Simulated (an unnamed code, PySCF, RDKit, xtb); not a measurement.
# Solving Al2HO2F, step by step

Only the formula Al2HO2F is given. Aim: find the structure of lowest free energy at 298.15 K, then its properties.

The funnel: GFN2-xTB relaxations, single points with a density functional, relaxations at B3LYP/6-31G*, harmonic vibrations, and a last energy at a higher level. All values are calculated.

8 further runs of the same task are left out: 8 set aside as unsound or not needed.

## (1) Candidates

All bonding patterns within simple valence rules are listed by program: one Lewis structure each, at most two rings and one unusual centre or charged pair. O–O, O–halogen and N–halogen bonds and N–N–N chains are not drawn. That gives 8 candidates.

```tsv
label	SMILES	spin
c096	[F][Al@-]12[O][Al]1[OH+]2	singlet
c287	[F][Al]1[O][AlH][O]1	singlet
c440	[O-][Al+][Al]([OH])[F]	singlet
c502	[OH][Al@-]1([F])[O][Al+]1	singlet
c513	[O-][Al+][O][AlH][F]	singlet
c792	[OH][Al]([F])[O][Al]	triplet
c844	[OH][Al]1[O][Al]1[F]	singlet
c861	[OH][Al]([F])[O][Al]	singlet
```

Candidates are built by distance geometry, with a force field where one applies, in up to four conformers (letters a to d). 10 starts with atoms placed at random are added, to find patterns that the rules miss.

## (2) Cheap relaxation of all starts

All 22 starts are relaxed the same way. One of them, c836 (atoms placed at random), in full:

Input file start.xyz:

```xyz
6
c836
Al    -0.604750    -0.221400     1.254080
Al     1.015710    -0.253710    -0.702560
F     -1.040250     0.169220    -1.146820
O      0.264750     1.842120    -0.268700
O      1.822800     0.120650     0.911340
H     -0.117310    -1.733830    -0.203380
```

Run with:

```bash
$ xtb start.xyz --gfn 2 --opt
```

The program printed, shortened:

```text
* xtb version 6.7.1
[...]
          :  # basis functions                  33          :
[...]
          :  # electrons                        26          :
[...]
          :  Hamiltonian                  GFN2-xTB          :
[...]
          :  net charge                          0          :
          :  unpaired electrons                  0          :
[...]
   *** convergence criteria satisfied after 74 iterations ***
[...]
   *** GEOMETRY OPTIMIZATION CONVERGED AFTER 28 ITERATIONS ***
[...]
   *** convergence criteria satisfied after 3 iterations ***
[...]
         ::                     SUMMARY                     ::
         :::::::::::::::::::::::::::::::::::::::::::::::::::::
         :: total energy             -15.725083860864 Eh    ::
         :: gradient norm              0.000520891061 Eh/a0 ::
         :: HOMO-LUMO gap              1.766609119520 eV    ::
         ::.................................................::
         :: SCC energy               -15.791392659126 Eh    ::
         :: -> isotropic ES            0.093267758108 Eh    ::
         :: -> anisotropic ES          0.004041290815 Eh    ::
         :: -> anisotropic XC         -0.002954189900 Eh    ::
         :: -> dispersion             -0.002842392737 Eh    ::
         :: repulsion energy           0.066308798262 Eh    ::
         :: add. restraining           0.000000000000 Eh    ::
         :: total charge              -0.000000000000 e     ::
         :::::::::::::::::::::::::::::::::::::::::::::::::::::
[...]
        13        2.0000           -0.3327059              -9.0534 (HOMO)
        14                         -0.2677842              -7.2868 (LUMO)
[...]
     #   Z          covCN         q      C6AA      α(0)
     1  13 Al       2.255     0.369   117.253    23.764
     2  13 Al       3.054     0.527    89.956    19.327
     3   9 F        0.672    -0.286    12.186     4.121
     4   8 O        1.469    -0.460    22.225     6.355
     5   8 O        2.144    -0.452    21.832     6.311
     6   1 H        0.806     0.302     0.714     1.327
[...]
     #   Z sym  total        # sym  WBO       # sym  WBO       # sym  WBO
 ---------------------------------------------------------------------------
     1  13 Al   2.195 --     4 O    1.195     2 Al   0.468     5 O    0.455
     2  13 Al   3.741 --     3 F    1.159     4 O    1.152     5 O    0.952
                             1 Al   0.468
     3   9 F    1.265 --     2 Al   1.159
     4   8 O    2.416 --     1 Al   1.195     2 Al   1.152
     5   8 O    2.329 --     2 Al   0.952     6 H    0.870     1 Al   0.455
     6   1 H    0.909 --     5 O    0.870
 ---------------------------------------------------------------------------
[...]
molecular dipole:
                 x           y           z       tot (Debye)
 q only:        0.119      -0.862       1.305
   full:        0.215      -1.057       1.172       4.048
molecular quadrupole (traceless):
[...]
          | TOTAL ENERGY              -15.725083860864 Eh   |
          | GRADIENT NORM               0.000520891061 Eh/α |
          | HOMO-LUMO GAP               1.766609119520 eV   |
           -------------------------------------------------
[...]
```

## (3) Distinct minima at GFN2-xTB

22 of the 22 relaxations converged; 9 ended on a minimum already found. 13 distinct structures remain:

```tsv
label	start	SMILES after	spin	energy (kcal/mol)
c287a	drawn	[F][Al]1[O][AlH][O]1 ‡	singlet	0.0
c513a	drawn	[O][Al][O][AlH][F] ‡	singlet	1.1
c844b	drawn	[OH][Al]1[O][Al]1[F]	singlet	5.5
c751	random and drawn	[OH][Al]([F])[O][Al]	singlet	6.6
c670	random and drawn	[OH][Al]([F])[O][Al]	singlet	6.6
c741	random	[OH][Al][O][Al][F] ‡	singlet	9.4
c061	random	[F][Al]1[O][Al][OH]1 ‡	singlet	15.8
c836	random	[F][Al]1[O][Al][OH]1 ‡	singlet	15.8
c440a	drawn	[O][Al][Al]([OH])[F] ‡	singlet	33.2
c072	random	[F][AlH]1[O]2[Al][O]21 ‡	singlet	73.5
c792c	drawn	[OH][Al@-]1([F])[O][Al+]1	triplet	84.9
c071	random	[F][Al]1[O]2[OH][Al]21 ‡	singlet	160.2
c383	random	[O][Al][AlH]1[O][F]1 ‡	singlet	173.0
```

‡ marks the bonded skeleton alone, with all bonds drawn single: no Lewis structure was assigned that passes a check against the bond lengths.

GFN2-xTB has no spin polarisation, so it can't rank spin states and is rough for open shells.

## (4) Screening with a density functional

A choice of the minima (the low ones first, few conformers of a pattern, up to a cap) and the lowest that fell apart get a single point at r2SCAN-D4/def2-SVP on the tight-binding geometry, and one at HF/STO-3G for comparison. The lowest singlets are also tried as triplets at the same geometry (label ending in t). The first, c287a:

Input file input.yaml:

```yaml
crystal:
  periodic: [false, false, false]
  atoms:
    - {symbol: Al, position_ang: [-1.021830, 0.557697, 0.269596]}
    - {symbol: Al, position_ang: [1.123404, 0.578222, 1.455319]}
    - {symbol: F, position_ang: [-2.444208, 0.553546, -0.525573]}
    - {symbol: O, position_ang: [-0.385591, 1.456307, 1.629873]}
    - {symbol: O, position_ang: [0.480650, -0.322450, 0.093236]}
    - {symbol: H, position_ang: [2.418219, 0.586715, 2.177079]}
basis:
  gaussian: {orbitals: def2-SVP}
output: {orbitals: {seedname: orbitals}}
scf: {lower_state_search: "off"}
hamiltonian: {xc: r2scan, dispersion: d4}
```

Run with:

```bash
$ dft run input.yaml --threads 1 --pin off --max-ram 2610MiB --events-out events.jsonl --progress --plain --runs-dir runs
```

The program printed, shortened:

```text
Warning: RAYON_NUM_THREADS=1 ignored (pool sized by the plan → 1); use --threads N
Functional definition: r2SCAN
  name "r2SCAN"
[...]
878 factors; their error is unknown
[...]
mean field -20013.16367245 eV, -735.4701995528 hartree, gradient 5.9e-6 eV, S^2 0.000000; 0 other end points of the search recorded, 0 dependent functions left out
reference -20013.16368592 eV, -735.4702000481 hartree; 26, 26 occupied and 57, 57 virtual orbitals, 878 factors
Total energy: -20013.19237336 eV, -735.4712542919 hartree
Checks for a lower state left out: stability, starts, cluster_reference, orbital_swaps, neighbouring_geometries, increment
```

Wall time 1.2 s (1 thread of Intel Xeon 6975P-C (Granite Rapids), shared host).

Relative energies in kcal/mol, each column from its lowest structure that stays in one piece:

```tsv
label	SMILES	spin	GFN2-xTB	HF/STO-3G	r2SCAN-D4/def2-SVP
c287a	[F][Al]1[O][AlH][O]1 ‡	singlet	0.0	0.0	0.0
c670	[OH][Al]([F])[O][Al]	singlet	6.6	37.0	5.9
c751	[OH][Al]([F])[O][Al]	singlet	6.6	38.7	6.4
c836	[F][Al]1[O][Al][OH]1 ‡	singlet	15.8	37.4	18.1
c061	[F][Al]1[O][Al][OH]1 ‡	singlet	15.8	38.9	18.8
c844b	[OH][Al]1[O][Al]1[F]	singlet	5.5	139.2	38.6
c513a	[O][Al][O][AlH][F] ‡	singlet	1.1	79.5	47.8
c741	[OH][Al][O][Al][F] ‡	singlet	9.4	171.5	68.8
c670t	[OH][Al]([F])[O][Al]	triplet	–	–	73.1
c287at	[F][Al]1[O][AlH][O]1 ‡	triplet	–	–	112.4
```

‡ marks the bonded skeleton alone, with all bonds drawn single: no Lewis structure was assigned that passes a check against the bond lengths.

## (5) Refinement at B3LYP/6-31G*

5 candidates are relaxed at B3LYP/6-31G* (chosen among the lowest in one piece). The first, c287a:

Changes to input.yaml since step 4:

```diff
@@ -10,5 +10,5 @@
 basis:
-  gaussian: {orbitals: def2-SVP}
-output: {orbitals: {seedname: orbitals}}
+  gaussian: {orbitals: 6-31G_st_-spherical.json}
+hamiltonian: {xc: {name: B3LYP}}
 scf: {lower_state_search: "off"}
-hamiltonian: {xc: r2scan, dispersion: d4}
+relax: {f_tol: 0.003}
```

The basis set 6-31G* is read from a file made from the Basis Set Exchange's data (not shown).

Run with:

```bash
$ dft run input.yaml --threads 1 --pin off --max-ram 2610MiB --events-out events.jsonl --progress --plain --runs-dir runs
```

The program printed, shortened:

```text
Warning: RAYON_NUM_THREADS=1 ignored (pool sized by the plan → 1); use --threads N
[...]
Functional definition: B3LYP
  name "B3LYP"
[...]
780 factors; integrals over basis functions are off by at most 3.0e-4 eV
[...]
mean field -20027.01601261 eV, -735.9792636643 hartree, gradient 3.9e-6 eV, S^2 0.000000; 0 other end points of the search recorded, 0 dependent functions left out
[...]
reference -20027.01628152 eV, -735.9792735468 hartree; 26, 26 occupied and 54, 54 virtual orbitals, 780 factors
relax step   1: F+E_penalty+E_count = -20027.01601261 eV  Δ(F+E_penalty+E_count) = +0.000e0 eV  max|allowed force component| = 1.681e0 eV/Å  Δτ_max = 0.0000 Å  (14 SCF iters, accepted)
[...]
relax step   4: F+E_penalty+E_count = -20027.10408715 eV  Δ(F+E_penalty+E_count) = -1.615e-3 eV  max|allowed force component| = 5.220e-3 eV/Å  Δτ_max = 0.0100 Å  (21 SCF iters, accepted)
[...]
relax step   5: F+E_penalty+E_count = -20027.10408908 eV  Δ(F+E_penalty+E_count) = -1.935e-6 eV  max|allowed force component| = 6.653e-4 eV/Å  Δτ_max = 0.0007 Å  (13 SCF iters, accepted)
Total energy: -20027.10435852 eV, -735.9825103166 hartree
Atom 0 at    -1.006624     0.560786     0.275127 Å, force     0.000038     0.000090     0.000097 eV/Å
Atom 1 at     1.092402     0.576039     1.440798 Å, force    -0.000520    -0.000080    -0.000372 eV/Å
Atom 2 at    -2.442488     0.550512    -0.522325 Å, force    -0.000418    -0.000102    -0.000257 eV/Å
Atom 3 at    -0.408144     1.473988     1.634848 Å, force     0.000588    -0.000455    -0.000263 eV/Å
Atom 4 at     0.473992    -0.337363     0.070062 Å, force     0.000123     0.000591     0.000665 eV/Å
Atom 5 at     2.461506     0.586075     2.201019 Å, force     0.000189    -0.000044     0.000129 eV/Å
Dipole moment:     0.254220     0.001788     0.141197 e Å
Checks for a lower state left out: stability, starts, cluster_reference, orbital_swaps, neighbouring_geometries, increment
```

Run time: 7.8 s. Hardware: 1 thread of Intel Xeon 6975P-C (Granite Rapids), shared host.

Energy change by step (eV): 0.0000, -0.0809, -0.0865, -0.0881, -0.0881.

After the run. Bond lengths: Al1–F3 1.642 Å, Al1–O4 1.744 Å, Al2–O4 1.759 Å, Al1–O5 1.744 Å, Al2–O5 1.759 Å, Al2–H6 1.566 Å. Some angles: O4–Al2–O5 92.9°, F3–Al1–O4 133.0°, F3–Al1–O5 133.0°, O4–Al1–O5 94.0°, Al1–O4–Al2 86.5°.

## (6) Ranking at B3LYP/6-31G*

```tsv
label	spin	r2SCAN-D4/def2-SVP (kcal/mol)	B3LYP/6-31G*, relaxed (kcal/mol)	time	note
c287a	singlet	0.0	0.0	7.8 s	
c836	singlet	18.1	3.3	30 s	same minimum as c670
c061	singlet	18.8	3.3	25 s	same minimum as c670
c670	singlet	5.9	3.3	16 s	
c751	singlet	6.4	3.9	16 s
```

c287a: Bond lengths: Al1–F3 1.642 Å, Al1–O4 1.744 Å, Al2–O4 1.759 Å, Al1–O5 1.744 Å, Al2–O5 1.759 Å, Al2–H6 1.566 Å. Some angles: O4–Al2–O5 92.9°, F3–Al1–O4 133.0°, F3–Al1–O5 133.0°, O4–Al1–O5 94.0°, Al1–O4–Al2 86.5°.

c836: Bond lengths: Al2–F3 1.656 Å, Al1–O4 1.721 Å, Al2–O4 1.693 Å, Al2–O5 1.704 Å, O5–H6 0.965 Å. Angles: F3–Al2–O4 120.6°, F3–Al2–O5 118.9°, O4–Al2–O5 120.5°, Al1–O4–Al2 173.2°, Al2–O5–H6 119.4°.

c061: Bond lengths: Al1–F3 1.656 Å, Al1–O4 1.693 Å, Al2–O4 1.721 Å, Al1–O5 1.704 Å, O5–H6 0.965 Å. Angles: F3–Al1–O4 120.6°, F3–Al1–O5 119.0°, O4–Al1–O5 120.5°, Al1–O4–Al2 173.2°, Al1–O5–H6 119.4°.

c670: Bond lengths: Al1–F3 1.656 Å, Al1–O4 1.704 Å, Al1–O5 1.693 Å, Al2–O5 1.721 Å, O4–H6 0.965 Å. Angles: F3–Al1–O4 118.9°, F3–Al1–O5 120.6°, O4–Al1–O5 120.5°, Al1–O5–Al2 173.4°, Al1–O4–H6 119.4°.

## (7) Are they minima? Harmonic frequencies

The lowest few in one piece go on as finalists. Harmonic vibrations at B3LYP/6-31G* test each finalist and give the zero-point energy and the thermal terms. The first, c287a:

Input file input.yaml:

```yaml
basis:
  gaussian:
    orbitals: 6-31G_st_-spherical.json
crystal:
  periodic: [false, false, false]
  atoms:
    - {symbol: Al, position_ang: [-1.006624, 0.560786, 0.275127]}
    - {symbol: Al, position_ang: [1.092402, 0.576039, 1.440798]}
    - {symbol: F, position_ang: [-2.442488, 0.550512, -0.522325]}
    - {symbol: O, position_ang: [-0.408144, 1.473988, 1.634848]}
    - {symbol: O, position_ang: [0.473992, -0.337363, 0.070062]}
    - {symbol: H, position_ang: [2.461506, 0.586075, 2.201019]}
scf:
  lower_state_search: "off"
phonons: {}
hamiltonian:
  xc: {name: B3LYP}
```

The basis set 6-31G* is read from a file made from the Basis Set Exchange's data (not shown).

Run with:

```bash
$ dft run input.yaml --threads 1 --pin off --max-ram 2610MiB --events-out events.jsonl --progress --plain --runs-dir runs
```

The program printed, shortened:

```text
Warning: RAYON_NUM_THREADS=1 ignored (pool sized by the plan → 1); use --threads N
[... 2 set-up lines as earlier in the session ...]
[...]
780 factors; integrals over basis functions are off by at most 3.6e-4 eV
[...]
mean field -20027.10408910 eV, -735.9825004156 hartree, gradient 4.1e-6 eV, S^2 0.000000; 0 other end points of the search recorded, 0 dependent functions left out
[...]
reference -20027.10435853 eV, -735.9825103172 hartree; 26, 26 occupied and 54, 54 virtual orbitals, 780 factors
[...]
780 factors; integrals over basis functions are off by at most 3.6e-4 eV
mean field -20027.10393061 eV, -735.9824945914 hartree, gradient 2.6e-6 eV, S^2 0.000000; 0 other end points of the search recorded, 0 dependent functions left out
[...]
reference -20027.10420005 eV, -735.9825044929 hartree; 26, 26 occupied and 54, 54 virtual orbitals, 780 factors
[...]
780 factors; integrals over basis functions are off by at most 3.6e-4 eV
[...]
reference -20027.10434522 eV, -735.9825098281 hartree; 26, 26 occupied and 54, 54 virtual orbitals, 780 factors
Total energy: -20027.10435853 eV, -735.9825103172 hartree
Atom 0 at    -1.006624     0.560786     0.275127 Å, force     0.000016     0.000103     0.000097 eV/Å
Atom 1 at     1.092402     0.576039     1.440798 Å, force    -0.000504    -0.000073    -0.000361 eV/Å
Atom 2 at    -2.442488     0.550512    -0.522325 Å, force    -0.000417    -0.000102    -0.000257 eV/Å
Atom 3 at    -0.408144     1.473988     1.634848 Å, force     0.000586    -0.000458    -0.000263 eV/Å
Atom 4 at     0.473992    -0.337363     0.070062 Å, force     0.000138     0.000575     0.000659 eV/Å
Atom 5 at     2.461506     0.586075     2.201019 Å, force     0.000181    -0.000045     0.000125 eV/Å
Dipole moment:     0.254220     0.001787     0.141197 e Å
Vibrations: 128.96 203.28 333.55 454.53 483.40 558.27 667.85 704.28 784.42 830.57 999.59 2030.42 cm⁻¹, zero-point energy 0.507040 eV
Checks for a lower state left out: stability, starts, cluster_reference, orbital_swaps, neighbouring_geometries, increment
```

It took 47 s on 1 thread of Intel Xeon 6975P-C (Granite Rapids), shared host.

## (8) Thermal terms of the finalists

At 298.15 K and 1 atm, ideal gas, rigid rotor and harmonic oscillator:

```tsv
label	SMILES	spin	point group	lowest mode (cm⁻¹)	zero-point (kcal/mol)	G − E (kcal/mol)
c287a	[F][Al]1[O][AlH][O]1 ‡	singlet	C2v	129	11.7	-6.4
c670	[OH][Al]([F])[O][Al]	singlet	Cs	44	13.0	-7.3
c751	[OH][Al]([F])[O][Al]	singlet	Cs	49	13.0	-7.3
```

‡ marks the bonded skeleton alone, with all bonds drawn single: no Lewis structure was assigned that passes a check against the bond lengths.

## (9) The final energy

Each finalist gets a single point at CCSD(T)/def2-SVP + MP2/def2-TZVPP - MP2/def2-SVP.

c287a, CCSD(T)/def2-SVP:

Changes to input.yaml since step 7:

```diff
@@ -1,4 +1 @@
-basis:
-  gaussian:
-    orbitals: 6-31G_st_-spherical.json
 crystal:
@@ -12,6 +9,9 @@
     - {symbol: H, position_ang: [2.461506, 0.586075, 2.201019]}
-scf:
-  lower_state_search: "off"
-phonons: {}
-hamiltonian:
-  xc: {name: B3LYP}
+basis:
+  gaussian:
+    orbitals: def2-SVP
+magnetization:
+  spin_polarized: false
+correlation:
+  method: ccsd_t
+  frozen_orbitals: {O: 1, Al: 5, H: 0, F: 1}
```

Run with:

```bash
$ dft run input.yaml --threads 1 --pin off --max-ram 2610MiB --events-out events.jsonl --progress --plain --runs-dir runs
```

The program printed, shortened:

```text
Warning: RAYON_NUM_THREADS=1 ignored (pool sized by the plan → 1); use --threads N
Functional definition: HF
  name "HF"
[...]
746 factors; integrals over basis functions are off by at most 1.1e-3 eV
[...]
mean field -19958.58980868 eV, -733.4646470510 hartree, gradient 1.2e-6 eV, S^2 0.000000; 0 other end points of the search recorded, 0 dependent functions left out
13 core orbitals not correlated: weight in the atoms' cores, before any rotation towards them, 1.000 or more for the frozen orbitals, at most 0.000 for the correlated occupied ones
reference -19958.58980868 eV, -733.4646470510 hartree; 13, 13 occupied and 57, 57 virtual orbitals, 746 factors
second order -18.29011414 eV of doubles, -0.00000000 eV of singles
cycle   1  -17.93403788 eV  change    3.6e-1 eV  update   1.2e-1
[...]
cycle   9  -18.53774683 eV  change   -1.8e-6 eV  update   1.9e-5
perturbative correction -0.41951289 eV, -0.0154168145 hartree
Total energy: -19977.54706840 eV, -734.1613134959 hartree
```

Wall time 2.5 s (1 thread of Intel Xeon 6975P-C (Granite Rapids), shared host).

## (10) c287a at MP2/def2-TZVPP

Input file input.yaml:

```yaml
basis:
  gaussian: {orbitals: def2-TZVPP}
crystal:
  periodic: [false, false, false]
  atoms:
    - symbol: Al
      position_ang: [-1.006624, 0.560786, 0.275127]
    - symbol: Al
      position_ang: [1.092402, 0.576039, 1.440798]
    - symbol: F
      position_ang: [-2.442488, 0.550512, -0.522325]
    - symbol: O
      position_ang: [-0.408144, 1.473988, 1.634848]
    - symbol: O
      position_ang: [0.473992, -0.337363, 0.070062]
    - symbol: H
      position_ang: [2.461506, 0.586075, 2.201019]
correlation: {method: mp2, frozen_orbitals: {O: 1, Al: 5, H: 0, F: 1}}
```

Run with:

```bash
$ dft run input.yaml --threads 1 --pin off --max-ram 2610MiB --events-out events.jsonl --progress --plain --runs-dir runs
```

The program printed:

```text
Warning: RAYON_NUM_THREADS=1 ignored (pool sized by the plan → 1); use --threads N
[... 2 set-up lines as earlier in the session ...]
  exchange = exact_x
  correlation = 0
1195 factors; integrals over basis functions are off by at most 9.6e-4 eV
mean field evaluation 1: about -19964.5472 eV, gradient 6.4e1 eV
mean field evaluation 2: about -19964.7558 eV, gradient 6.5e1 eV
mean field evaluation 4: about -19972.1561 eV, gradient 3.2e0 eV
mean field evaluation 8: about -19972.2581 eV, gradient 4.4e-1 eV
mean field evaluation 16: about -19972.2593 eV, gradient 2.5e-6 eV
mean field -19972.25930941 eV, -733.9669919371 hartree, gradient 2.5e-6 eV, S^2 0.000000; 0 other end points of the search recorded, 0 dependent functions left out
13 core orbitals not correlated: weight in the atoms' cores, before any rotation towards them, 1.000 or more for the frozen orbitals, at most 0.000 for the correlated occupied ones
reference -19972.25930941 eV, -733.9669919371 hartree; 13, 13 occupied and 165, 165 virtual orbitals, 1195 factors
second order -23.60190811 eV of doubles, -0.00000000 eV of singles
Total energy: -19995.86121751 eV, -734.8343460621 hartree
```

Wall time 3.3 s (1 thread of Intel Xeon 6975P-C (Granite Rapids), shared host).

## (11) c670 at CCSD(T)/def2-SVP

Input file input.yaml:

```yaml
crystal:
  periodic: [false, false, false]
  atoms:
    - symbol: Al
      position_ang: [-0.620461, -0.348248, 0.593117]
    - symbol: Al
      position_ang: [-0.057053, 2.930840, -0.148231]
    - symbol: F
      position_ang: [-2.089504, -0.949409, 1.066691]
    - symbol: O
      position_ang: [0.702861, -1.413680, 0.461281]
    - symbol: O
      position_ang: [-0.435000, 1.298600, 0.245155]
    - symbol: H
      position_ang: [0.579247, -2.349554, 0.663418]
basis:
  gaussian: {orbitals: def2-SVP}
correlation: {method: ccsd_t, frozen_orbitals: {O: 1, Al: 5, H: 0, F: 1}}
```

Run with:

```bash
$ dft run input.yaml --threads 1 --pin off --max-ram 2610MiB --events-out events.jsonl --progress --plain --runs-dir runs
```

The program printed, shortened:

```text
Warning: RAYON_NUM_THREADS=1 ignored (pool sized by the plan → 1); use --threads N
[... 2 set-up lines as earlier in the session ...]
[...]
750 factors; integrals over basis functions are off by at most 9.3e-4 eV
[...]
mean field -19958.91920305 eV, -733.4767520707 hartree, gradient 2.4e-6 eV, S^2 0.000000; 0 other end points of the search recorded, 0 dependent functions left out
13 core orbitals not correlated: weight in the atoms' cores, before any rotation towards them, 1.000 or more for the frozen orbitals, at most 0.000 for the correlated occupied ones
reference -19958.91920305 eV, -733.4767520707 hartree; 13, 13 occupied and 57, 57 virtual orbitals, 750 factors
second order -17.85797890 eV of doubles, -0.00000000 eV of singles
cycle   1  -17.77730746 eV  change    8.1e-2 eV  update   1.2e-1
[...]
cycle  10  -18.36212335 eV  change   -2.1e-5 eV  update   1.0e-5
perturbative correction -0.35842987 eV, -0.0131720546 hartree
Total energy: -19977.63975627 eV, -734.1647197123 hartree
```

It took 2.7 s on 1 thread of Intel Xeon 6975P-C (Granite Rapids), shared host.

(Continued in part 2 of 2.)
